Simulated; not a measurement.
# TaAl2N3: a trial structure relaxed, part 2 of 3

Aim: relax a trial structure of TaAl2N3 and see where it ends.

DFT PBE, scalar-relativistic, plane waves, PAW.

### Step 4. A loose first relaxation

input.yaml reads:

```yaml
crystal:
  lattice:
    - [-1.66867709, 1.66867709, 7.07959732]
    - [1.66867709, -1.66867709, 7.07959732]
    - [1.66867709, 1.66867709, -7.07959732]
  atoms:
    - { symbol: Ta, position: [0.5, 0.5, 0.0] }
    - { symbol: Al, position: [0.83333333, 0.83333333, 0.0] }
    - { symbol: Al, position: [0.16666667, 0.16666667, 0.0] }
    - { symbol: "N", position: [0.66666667, 0.66666667, 0.0] }
    - { symbol: "N", position: [0.33333333, 0.33333333, 0.0] }
    - { symbol: "N", position: [0.0, 0.0, 0.0] }
basis:
  ecutwfc: 420
kpoints:
  mp_grid: { grid: [8, 8, 8] }
hamiltonian:
  xc: pbe
scf:
  occupations: { method: gaussian, width: 0.1 }
  lower_state_search: "off"
output:
  forces: true
  stress: true
  eigenvalues: true
relax:
  adjacent_minimum: "off"
  f_tol: 0.04
  max_steps: 70
  cell: { stress_tol: 0.4 }
```

Run with:

```console
> dft run input.yaml --threads 1 --pin off --max-ram 2560MiB --backend cpu --events-out ev --progress --plain --runs-dir out
```

The program printed:

```text
Warning: RAYON_NUM_THREADS=1 ignored (pool sized by the plan → 1); use --threads N
basis.fft_grid_basis auto: the FFT boxes are laid along the combinations [[1, 0, 1], [0, 1, 1], [0, 0, 1]] of the cell's own vectors, 3.337, 3.337 and 7.463 Å long. The dense box has 24×24×50 points. Along the cell's own vectors, as sized, it would have 50×50×50, 4.34 times as many. Of the 16 symmetry operations that the crystal satisfies within crystal.symmetry.tolerance (time reversal apart; of a slab, those that keep its plane) the dense box along the cell's own vectors carries 16, and the one as laid loses 12 of those. basis.fft_grid_basis: typed keeps the cell's own vectors: state it where this run's energies or levels are differenced outside the engine with another run's, or held beside a run that keeps those vectors.
Engine: dft, aarch64-unknown-linux-gnu
Pseudopotentials: kind: paw
Pseudopotential: Ta, paw, valence charge 13, recommended cutoff 420 eV (normal), Ta.paw
Pseudopotential: Al, paw, valence charge 3, recommended cutoff 420 eV (normal), Al.paw
Pseudopotential: N, paw, valence charge 5, recommended cutoff 420 eV (normal), N.paw
Functional definition: PBE
  parameter kappa = 0.804
  parameter beta = 0.06672455060314922
  exchange = pbe_x(kappa = kappa, mu = beta*pi^2/3)
  correlation = pbe_c(beta = beta)
Crystal: 6 atoms, lattice volume = 78.852 Å³
Basis set: ecut = 420 eV, 1555 PW (Γ), FFT grids on a1+a3, a2+a3, a3, exchange–correlation on 48×48×100 points (8 copies of the dense FFT grid, shifted against one another)
Bands: 23, of which v1, the nominal top of the filled ones, is band 17 counted from 1 (16 counted from 0)
Symmetry: 16 space group operations
Space group: I4/mmm (ITA 139), of the structure as read, at distance tolerance 4.3e-5 Å
k-points: 59 of 512
Non-local potential: Ta, projectors of the file, l = 0: 3, l = 1: 2, l = 2: 2, l = 3: 1
Non-local potential: Al, projectors of the file, l = 0: 2, l = 1: 2, l = 2: 1
Non-local potential: N, projectors of the file, l = 0: 2, l = 1: 2, l = 2: 1
PAW form: soft (Blöchl's): semilocal exchange-correlation on the pseudo side does not see the compensation charge
PAW one-centre angular grid: Ta, 590 points (default); XC on 64 Gauss nodes
PAW one-centre angular grid: Al, 110 points (default); XC on 64 Gauss nodes
PAW one-centre angular grid: N, 110 points (default); XC on 64 Gauss nodes
Initial density: superposition of atomic densities (neutral atoms: chi_scale 0, normalization atom), corrected by the library's trained network
Initial wavefunctions: pseudopotential atomic-orbital guess
Functional: x = pbe(κ = 0.804, μ = 0.2195149727645171), c = pbe(β = 0.06672455060314922)
SCF iter   1: F=—  HF=-12160.680007 eV  |F-HF|=—  |Δ(HF+E_count)|=         —  Δρ=7.89e-3  dr2=9.54e-2  ethr=1.77e-3  ⟨swp⟩=6.2  Hψ=6726  notcnv=0
preconditioner: auto → Kerker (q_TF=auto, 2.371 Å⁻¹)  [metal: Δε(μ)=0.055 eV  Ē_g=8.778 eV  σ=0.100 eV  W_gap=0.30  n_scr=20 (ndim 8)  ℏωp=21.3 eV  f_vac=0.000  D(μ)=1.57/eV (n_scr^D=4)]
SCF iter   2: F=—  HF=-12160.668030 eV  |F-HF|=—  |Δ(HF+E_count)|=   1.20e-2  Δρ=3.31e-3  dr2=1.22e-2  ethr=2.81e-4  ⟨swp⟩=1.1  Hψ=1834  notcnv=0
SCF iter   3: F=—  HF=-12160.666736 eV  |F-HF|=—  |Δ(HF+E_count)|=   1.29e-3  Δρ=1.46e-3  dr2=3.76e-3  ethr=3.60e-5  ⟨swp⟩=1.4  Hψ=1533  notcnv=0
SCF iter   4: F=—  HF=-12160.666312 eV  |F-HF|=—  |Δ(HF+E_count)|=   4.24e-4  Δρ=4.34e-4  dr2=4.68e-4  ethr=1.11e-5  ⟨swp⟩=1.5  Hψ=1345  notcnv=0
SCF iter   5: F=—  HF=-12160.666221 eV  |F-HF|=—  |Δ(HF+E_count)|=   9.13e-5  Δρ=3.59e-4  dr2=1.28e-4  ethr=1.38e-6  ⟨swp⟩=2.1  Hψ=1804  notcnv=0
SCF iter   6: F=—  HF=-12160.666193 eV  |F-HF|=—  |Δ(HF+E_count)|=   2.75e-5  Δρ=1.19e-4  dr2=1.98e-5  ethr=3.77e-7  ⟨swp⟩=2.0  Hψ=1964  notcnv=0
SCF iter   7: F=—  HF=-12160.666158 eV  |F-HF|=—  |Δ(HF+E_count)|=   3.48e-5  Δρ=3.19e-5  dr2=8.41e-7  ethr=5.82e-8  ⟨swp⟩=2.1  Hψ=1681  notcnv=0
SCF iter   8: F=-12160.666158 eV  HF=-12160.666158 eV  |F-HF|=3.63e-8  |Δ(HF+E_count)|=   4.43e-8  Δρ=6.43e-6  dr2=5.20e-8  ethr=2.94e-10  ⟨swp⟩=6.5  Hψ=6192  notcnv=0
SCF 1 converged in 8 iterations: F = -12160.666158 eV  dr2 = 5.20e-8
relax step   1: F+E_penalty+E_count = -12160.66615820 eV  Δ(F+E_penalty+E_count) = +0.000e0 eV  max|allowed force component| = 4.771e-1 eV/Å  Δτ_max = 0.0000 Å  P = -40.009 GPa  Ω = 78.852 Å³  (8 SCF iters, dr2 threshold 1.00e-7 eV, accepted)
Crystal: 6 atoms, lattice volume = 68.502 Å³
Basis set: ecut = 420 eV, 1347 PW (Γ), FFT grids on a1+a3, a2+a3, a3, exchange–correlation on 48×48×100 points (8 copies of the dense FFT grid, shifted against one another)
Initial density: handed on by an earlier stage of this run
Initial wavefunctions: those handed on with the density
iter 1 solved again at ethr=1.55e-3 eV; its pass at ethr=3.10e-3 eV (dr2=5.28e-1 eV) is discarded
SCF iter   1: F=—  HF=-12163.167170 eV  |F-HF|=—  |Δ(HF+E_count)|=         —  Δρ=1.83e-2  dr2=5.28e-1  ethr=1.55e-3  ⟨swp⟩=1.0  Hψ=7790  notcnv=0
preconditioner: auto → Kerker (q_TF=auto, 2.428 Å⁻¹)  [metal: Δε(μ)=0.030 eV  Ē_g=10.079 eV  σ=0.100 eV  W_gap=0.16  n_scr=20 (ndim 8)  ℏωp=22.9 eV  f_vac=0.000  D(μ)=1.60/eV (n_scr^D=12)]
SCF iter   2: F=—  HF=-12163.074153 eV  |F-HF|=—  |Δ(HF+E_count)|=   9.30e-2  Δρ=7.46e-3  dr2=1.80e-1  ethr=1.55e-3  ⟨swp⟩=3.0  Hψ=2292  notcnv=0  defer=1
SCF iter   3: F=—  HF=-12163.043205 eV  |F-HF|=—  |Δ(HF+E_count)|=   3.09e-2  Δρ=3.30e-3  dr2=2.66e-2  ethr=5.31e-4  ⟨swp⟩=1.9  Hψ=1657  notcnv=0  defer=2
SCF iter   4: F=—  HF=-12163.037515 eV  |F-HF|=—  |Δ(HF+E_count)|=   5.69e-3  Δρ=1.66e-3  dr2=4.57e-3  ethr=7.82e-5  ⟨swp⟩=1.2  Hψ=1832  notcnv=0  defer=4
SCF iter   5: F=—  HF=-12163.036397 eV  |F-HF|=—  |Δ(HF+E_count)|=   1.12e-3  Δρ=6.10e-4  dr2=6.34e-4  ethr=1.34e-5  ⟨swp⟩=2.3  Hψ=1964  notcnv=0  defer=4
SCF iter   6: F=—  HF=-12163.036276 eV  |F-HF|=—  |Δ(HF+E_count)|=   1.21e-4  Δρ=3.47e-4  dr2=8.38e-5  ethr=1.86e-6  ⟨swp⟩=2.1  Hψ=1833  notcnv=0  defer=4
SCF iter   7: F=—  HF=-12163.036222 eV  |F-HF|=—  |Δ(HF+E_count)|=   5.34e-5  Δρ=6.34e-5  dr2=3.74e-6  ethr=2.47e-7  ⟨swp⟩=2.0  Hψ=1949  notcnv=0  defer=4
SCF iter   8: F=-12163.036221 eV  HF=-12163.036221 eV  |F-HF|=1.25e-7  |Δ(HF+E_count)|=   8.86e-7  Δρ=1.27e-5  dr2=1.86e-7  ethr=1.76e-9  ⟨swp⟩=9.4  Hψ=6369  notcnv=0
SCF 2 converged in 8 iterations: F = -12163.036221 eV  dr2 = 1.86e-7
relax step   2: F+E_penalty+E_count = -12163.03622120 eV  Δ(F+E_penalty+E_count) = -2.370e0 eV  max|allowed force component| = 8.783e-1 eV/Å  Δτ_max = 0.0197 Å  P = -29.519 GPa  Ω = 68.502 Å³  energy of the carried Pulay correction = +2.439e-2 eV  (8 SCF iters, dr2 threshold 6.00e-7 eV, accepted)
Crystal: 6 atoms, lattice volume = 59.481 Å³
Basis set: ecut = 420 eV, 1153 PW (Γ), FFT grids on a1+a3, a2+a3, a3, exchange–correlation on 48×48×100 points (8 copies of the dense FFT grid, shifted against one another)
iter 1 solved again at ethr=1.32e-3 eV; its pass at ethr=3.10e-3 eV (dr2=4.48e-1 eV) is discarded
SCF iter   1: F=—  HF=-12164.548034 eV  |F-HF|=—  |Δ(HF+E_count)|=         —  Δρ=2.26e-2  dr2=4.50e-1  ethr=1.32e-3  ⟨swp⟩=1.0  Hψ=8218  notcnv=0
preconditioner: auto → none  [insulator: Δε(μ)=0.120 eV  Ē_g=11.417 eV  σ=0.100 eV  W_gap=0.52  n_scr=12 (ndim 8)  ℏωp=24.6 eV  f_vac=0.000  D(μ)=0.95/eV (n_scr^D=2)  ε∞_Penn≈5.6]
SCF iter   2: F=—  HF=-12164.408684 eV  |F-HF|=—  |Δ(HF+E_count)|=   1.39e-1  Δρ=5.88e-3  dr2=2.54e-2  ethr=1.32e-3  ⟨swp⟩=2.2  Hψ=2467  notcnv=0  defer=5
SCF iter   3: F=—  HF=-12164.400715 eV  |F-HF|=—  |Δ(HF+E_count)|=   7.97e-3  Δρ=1.98e-3  dr2=1.43e-3  ethr=7.47e-5  ⟨swp⟩=2.1  Hψ=2368  notcnv=0  defer=16
SCF iter   4: F=—  HF=-12164.400434 eV  |F-HF|=—  |Δ(HF+E_count)|=   2.81e-4  Δρ=4.11e-4  dr2=7.55e-5  ethr=4.20e-6  ⟨swp⟩=2.6  Hψ=2124  notcnv=0  defer=17
SCF iter   5: F=—  HF=-12164.400446 eV  |F-HF|=—  |Δ(HF+E_count)|=   1.27e-5  Δρ=9.13e-5  dr2=5.22e-6  ethr=2.22e-7  ⟨swp⟩=2.0  Hψ=1859  notcnv=0  defer=17
SCF iter   6: F=-12164.400446 eV  HF=-12164.400446 eV  |F-HF|=6.36e-8  |Δ(HF+E_count)|=   6.44e-7  Δρ=1.83e-5  dr2=1.89e-7  ethr=1.76e-9  ⟨swp⟩=10.0  Hψ=6784  notcnv=0
SCF 3 converged in 6 iterations: F = -12164.400446 eV  dr2 = 1.89e-7
relax step   3: F+E_penalty+E_count = -12164.40044571 eV  Δ(F+E_penalty+E_count) = -1.364e0 eV  max|allowed force component| = 5.962e-1 eV/Å  Δτ_max = 0.0752 Å  P = -8.649 GPa  Ω = 59.481 Å³  energy of the carried Pulay correction = +4.864e-2 eV  (6 SCF iters, dr2 threshold 6.00e-7 eV, accepted)
[... 11 lines left out ...]
relax step   4: F+E_penalty+E_count = -12164.42782393 eV  Δ(F+E_penalty+E_count) = -2.738e-2 eV  max|allowed force component| = 9.636e-1 eV/Å  Δτ_max = 0.0742 Å  P = +7.129 GPa  Ω = 55.976 Å³  energy of the carried Pulay correction = +5.894e-2 eV  (6 SCF iters, dr2 threshold 6.00e-7 eV, accepted)
[... 12 lines left out ...]
relax step   5: F+E_penalty+E_count = -12164.49182728 eV  Δ(F+E_penalty+E_count) = -6.400e-2 eV  max|allowed force component| = 5.483e-2 eV/Å  Δτ_max = 0.0365 Å  P = -0.009 GPa  Ω = 57.317 Å³  energy of the carried Pulay correction = +5.494e-2 eV  (6 SCF iters, dr2 threshold 6.00e-7 eV, accepted)
[... 12 lines left out ...]
relax step   6: F+E_penalty+E_count = -12164.49198423 eV  Δ(F+E_penalty+E_count) = -1.570e-4 eV  max|allowed force component| = 1.459e-2 eV/Å  Δτ_max = 0.0027 Å  P = -0.049 GPa  Ω = 57.329 Å³  energy of the carried Pulay correction = +5.490e-2 eV  (6 SCF iters, dr2 threshold 1.88e-7 eV, accepted)
[... 12 lines left out ...]
relax step   7: F+E_penalty+E_count = -12164.47755147 eV  Δ(F+E_penalty+E_count) = +1.443e-2 eV  max|allowed force component| = 1.506e-2 eV/Å  Δτ_max = 0.0000 Å  P = -0.529 GPa  Ω = 57.329 Å³  stress off target by 5.33e-1 GPa  SCF on the basis re-selected at this cell (its energy is not comparable with the rows above)  (6 SCF iters)
[... 14 lines left out ...]
relax step   8: F+E_penalty+E_count = -12164.47816481 eV  Δ(F+E_penalty+E_count) = -6.133e-4 eV  max|allowed force component| = 2.638e-3 eV/Å  Δτ_max = 0.0015 Å  P = +0.037 GPa  Ω = 57.203 Å³  energy of the carried Pulay correction = +3.981e-4 eV  (6 SCF iters, dr2 threshold 6.00e-7 eV, accepted)
iter 1 solved again at ethr=1.51e-8 eV; its pass at ethr=3.10e-3 eV (dr2=5.14e-6 eV) is discarded
SCF iter   1: F=—  HF=-12164.477893 eV  |F-HF|=—  |Δ(HF+E_count)|=         —  Δρ=1.49e-5  dr2=3.48e-8  ethr=1.51e-8  ⟨swp⟩=3.4  Hψ=10931  notcnv=0
preconditioner: auto → none  [insulator: Δε(μ)=0.150 eV  Ē_g=11.746 eV  σ=0.100 eV  W_gap=0.61  n_scr=12 (ndim 8)  ℏωp=25.0 eV  f_vac=0.000  D(μ)=0.82/eV (n_scr^D=2)  ε∞_Penn≈5.5]
SCF iter   2: F=—  HF=-12164.477740 eV  |F-HF|=—  |Δ(HF+E_count)|=   1.53e-4  Δρ=8.05e-6  dr2=1.84e-8  ethr=1.02e-10  ⟨swp⟩=3.0  Hψ=2730  notcnv=0
iter 3 did not close the SCF: its close was put off for the readings that it lacked (scf_convergence_deferred on its scf_iter line)
SCF iter   3: F=-12164.477740 eV  HF=-12164.477740 eV  |F-HF|=5.18e-9  |Δ(HF+E_count)|=   3.17e-9  Δρ=4.97e-6  dr2=2.88e-9  ethr=5.40e-11  ⟨swp⟩=2.0  Hψ=1818  notcnv=0
iter 4 did not close the SCF: its close was put off for the readings that it lacked (scf_convergence_deferred on its scf_iter line)
SCF iter   4: F=-12164.477740 eV  HF=-12164.477740 eV  |F-HF|=1.02e-10  |Δ(HF+E_count)|=   5.65e-9  Δρ=6.67e-7  dr2=4.54e-11  ethr=8.46e-12  ⟨swp⟩=2.0  Hψ=2060  notcnv=0
iter 5 did not close the SCF: its close was put off for the readings that it lacked (scf_convergence_deferred on its scf_iter line)
SCF iter   5: F=-12164.477740 eV  HF=-12164.477740 eV  |F-HF|=9.09e-12  |Δ(HF+E_count)|=  1.11e-10  Δρ=1.77e-7  dr2=1.69e-11  ethr=1.00e-12  ⟨swp⟩=1.0  Hψ=1358  notcnv=0
SCF iter   6: F=-12164.477740 eV  HF=-12164.477740 eV  |F-HF|=3.64e-12  |Δ(HF+E_count)|=    0.00e0  Δρ=8.07e-8  dr2=2.57e-12  ethr=1.00e-12  ⟨swp⟩=1.5  Hψ=3117  notcnv=0
SCF 9 converged in 6 iterations: F = -12164.477740 eV  dr2 = 2.57e-12
relax step   9: F+E_penalty+E_count = -12164.47774021 eV  Δ(F+E_penalty+E_count) = +4.246e-4 eV  max|allowed force component| = 2.626e-3 eV/Å  Δτ_max = 0.0000 Å  P = +0.027 GPa  Ω = 57.203 Å³  stress off target by 4.08e-2 GPa  SCF on the basis re-selected at this cell (its energy is not comparable with the rows above)  (6 SCF iters)
basis re-selected at this cell: Δ(F+E_penalty+E_count) = +4.246e-4 eV, ΔP = -0.009 GPa vs the last step (what re-selecting the basis moved, of the pressure what is left beyond the Pulay correction that the steps carried, after the strain that the cell walked since its last selection, with what the two solves' SCF thresholds leave and, on support functions, any second-order correction that the steps lacked; it is no measure of the basis error at this ecutwfc). This SCF's stress stands 4.08e-2 GPa from its target on what of the cell is left free (relax.cell.stress_tol is 4.00e-1 GPa) and its largest allowed force component is 2.63e-3 eV/Å (relax.f_tol is 4.00e-2 eV/Å): within both
SCF converged after 6 iterations
Free energy (F): -12164.477740 eV
Harris-Foulkes:  -12164.477740 eV  (|F-HF|=3.64e-12)
Internal energy: -12164.473620 eV  (E = F + TS)
E sigma→0 (E₀):  -12164.475680 eV
Entropy (-TS):   -0.004120 eV (-0.687 meV/atom)
Fermi energy:    16.567624 eV
--- Per-component energies (eV) ---
  E_band       = -23.155293
  E_kinetic    = 821.978995
  E_local      = -1480.160882  (includes V_loc(G=0)·N_el)
  E_nonlocal   = 167.948475
  E_hartree    = 572.665834
  E_xc         = -484.729828
  E_vxc        = -500.174087  (∫ρ·V_xc dr)
  E_paw        = -9713.345331  (= ΣΔE_a)
  E_vpaw       = -178.079907  (= ΣTr[D̂ρ^β])
  E_aug_tail   = 0.000468  (compensation charges beyond the density's cutoff)
  E_ewald      = -2048.831350
  E_smearing   = -0.004120  (= −TS)
  E_closure    = -0.000000  (closes the sum)
  Σ components = -12164.477740   (vs F -12164.477740, Δ=0.00e0)
--- Forces (eV/Å), atoms counted from 1 ---
  atom   1  Ta    -0.00000000     0.00000000    -0.00000000
  atom   2  Al     0.00000000     0.00000000    -0.00005566
  atom   3  Al     0.00000000    -0.00000000     0.00005566
  atom   4  N     -0.00000000     0.00000000     0.00262649
  atom   5  N      0.00000000     0.00000000    -0.00262649
  atom   6  N      0.00000000    -0.00000000     0.00000000
  max |Σ_I F_I| component: 1.72e-17 eV/Å
--- Stress (GPa, compression-positive) ---
        0.040842       0.000000       0.000000
        0.000000       0.040842      -0.000000
        0.000000       0.000000       0.000679
  P = ⅓ Tr σ = 0.0275 GPa (0.275 kbar)
--- Band table (eV; the first three rows and the last of 59) ---
  k-point 0: bands = ["-52.7047", "-19.4666", "-19.1039", "-19.1039", "-3.2412", "-1.6455", "-0.5535", "7.4367", "8.3478", "10.7565", "10.7565", "11.9451", "11.9451", "12.0656", "12.7841", "12.9885", "12.9885", "16.6965", "17.3027", "17.3027", "18.0526", "18.9744", "19.2432"]
  k-point 1: bands = ["-52.6947", "-19.4443", "-19.2133", "-19.1889", "-2.8262", "-1.1975", "-0.3655", "7.5797", "7.5938", "9.8570", "10.1277", "10.5633", "11.0923", "11.4435", "12.2934", "12.4874", "14.5536", "16.5941", "17.9506", "18.0783", "19.2839", "19.8675", "20.7341"]
  k-point 2: bands = ["-52.6706", "-19.4365", "-19.3922", "-19.3902", "-1.7988", "-0.5374", "0.0483", "6.8637", "7.7026", "8.3346", "8.3959", "9.7434", "10.1368", "10.8534", "11.6079", "12.3804", "15.2436", "17.5213", "17.8708", "18.6569", "20.1085", "21.4300", "21.5877"]
  k-point 58: bands = ["-52.7047", "-19.4669", "-19.1039", "-19.1039", "-2.7215", "-2.4165", "-0.4110", "7.3888", "10.1017", "10.5939", "10.8739", "10.8739", "12.0544", "12.0801", "12.0801", "12.5178", "12.5178", "17.3400", "17.7632", "17.7632", "18.0535", "18.9297", "19.7483"]
--- Relaxed structure (7 steps of the walk, 7 accepted, 2 SCFs on fresh bases) ---
  F+E_penalty+E_count = -12164.47774021 eV   max|allowed force component| = 2.626e-3 eV/Å   (the final SCF, on the basis selected at the relaxed cell)
  cell:  # Å, volume = 57.2033 Å³
    - [-1.4896943896992996, 1.4896943896992996, 6.444161559613719]
    - [1.4896943896992996, -1.4896943896992996, 6.444161559613719]
    - [1.4896943896992996, 1.4896943896992996, -6.444161559613719]
  atoms:
    - { symbol: Ta, position: [0.5, 0.5, -1.7925710856624615e-36] }
    - { symbol: Al, position: [0.8288758925978144, 0.8288758925978144, -1.8716527881765454e-36] }
    - { symbol: Al, position: [0.17112410740218567, 0.17112410740218567, -7.799910328200463e-36] }
    - { symbol: N, position: [0.6740334953210517, 0.6740334953210517, -4.555728060388017e-37] }
    - { symbol: N, position: [0.3259665046789483, 0.3259665046789483, 9.494118520747834e-36] }
    - { symbol: N, position: [4.477635515206008e-35, 5.458225556353288e-35, 8.678785421648345e-36] }
```

Run time: 53 s. Hardware: 1 thread of Arm Neoverse V2, shared host; peak memory 0.4 GiB.

The steps of the relaxation:

| step | E - E(step 1) (eV/cell) | largest force component (eV/Å) | pressure (GPa) | volume (Å³) |
| --- | --- | --- | --- | --- |
| 1 | 0.0000 | 0.4772 | -40.01 | 78.85 |
| 2 | -2.3701 | 0.8783 | -29.52 | 68.50 |
| 3 | -3.7343 | 0.5962 | -8.65 | 59.48 |
| 4 | -3.7617 | 0.9636 | 7.13 | 55.98 |
| 5 | -3.8257 | 0.0548 | -0.01 | 57.32 |
| 6 | -3.8258 | 0.0146 | -0.05 | 57.33 |
| 7 | -3.8114 | 0.0151 | -0.53 | 57.33 |
| 8 | -3.8120 | 0.0026 | 0.04 | 57.20 |
| 9 | -3.8116 | 0.0026 | 0.03 | 57.20 |

Step 1 is the start. Steps 7, 9 each repeat the geometry before them on a plane-wave basis chosen anew, so the energy can jump there without any move.

Lengths and angles in the start's conventional setting:

|  | before | after | change |
| --- | --- | --- | --- |
| a (Å) | 3.337 | 2.979 | -10.7 % |
| b (Å) | 3.337 | 2.979 | -10.7 % |
| c (Å) | 14.159 | 12.888 | -9.0 % |
| volume (Å³/atom) | 13.14 | 9.53 | -27.5 % |
| shortest distance (Å) | 2.360 | 1.996 | -15.4 % |
| space group (0.01 Å) | I4/mmm | I4/mmm | same |

Forces and stress were held to the start's 16 operations: a distortion of lower symmetry was not tested.

### Step 5. Spin check on a coarse mesh

input.yaml reads:

```yaml
crystal:
  lattice:
    - [-1.4896943897, 1.4896943897, 6.4441615596]
    - [1.4896943897, -1.4896943897, 6.4441615596]
    - [1.4896943897, 1.4896943897, -6.4441615596]
  atoms:
    - { symbol: Ta, position: [0.5, 0.5, 0.0], spin: 1.0 }
    - { symbol: Al, position: [0.8288758926, 0.8288758926, 0.0] }
    - { symbol: Al, position: [0.1711241074, 0.1711241074, 0.0] }
    - { symbol: "N", position: [0.6740334953, 0.6740334953, 0.0] }
    - { symbol: "N", position: [0.3259665047, 0.3259665047, 0.0] }
    - { symbol: "N", position: [0.0, 0.0, 0.0] }
basis:
  ecutwfc: 420
kpoints:
  mp_grid: { grid: [8, 8, 8] }
hamiltonian:
  xc: pbe
scf:
  occupations: { method: gaussian, width: 0.1 }
  lower_state_search: "off"
output:
  forces: true
  stress: true
  eigenvalues: true
  populations: true
magnetization:
  spin_polarized: true
```

Run with:

```console
> dft run input.yaml --threads 1 --pin off --max-ram 2560MiB --backend cpu --events-out ev --progress --plain --runs-dir out
```

The program printed (excerpt; [...] marks lines left out):

```text
[...]
SCF converged after 16 iterations
Magnetization: 0.0000 μB (17.0000 up, 17.0000 down)
Absolute magnetization: 0.0000 μB (∫|ρ↑−ρ↓|, with the PAW one-centre terms)
Spin contamination: 0.0000 ħ² per cell (⟨S²⟩ above its minimum at these occupations)
[...]
        0.000000      -0.000000       0.000689
  P = ⅓ Tr σ = 0.0275 GPa (0.275 kbar)
--- Band table (eV; the first three rows and the last of 118) ---
[... band rows left out ...]
[...]
--- Löwdin populations: 6 sites ---
  site symbol       q [e]    m [muB]
     0     Ta     12.1925     0.0000
     1     Al      1.9750    -0.0000
     2     Al      1.9750    -0.0000
     3      N      5.9314    -0.0000
     4      N      5.9314    -0.0000
     5      N      5.7188     0.0000
  spilling = 0.008115 (of n_electrons = 34.000000)
```

It took 16 s on 1 thread of Arm Neoverse V2, shared host; peak memory 0.4 GiB.

By site:

```csv
atom,Löwdin electrons
Ta1,12.19
Al2,1.98
Al3,1.98
N4,5.93
N5,5.93
N6,5.72
```

The Löwdin counts miss 0.28 of the 34 electrons, which the atomic orbitals do not span, so they are no charges.

The same cell is solved with trial moments on Ta. The largest site moment that stays is 0.00 μB and the cell's total 0.00 μB. The workflow keeps spin only above 0.25 μB on a site, so the next run goes without spin.

(Continued in part 3 of 3.)
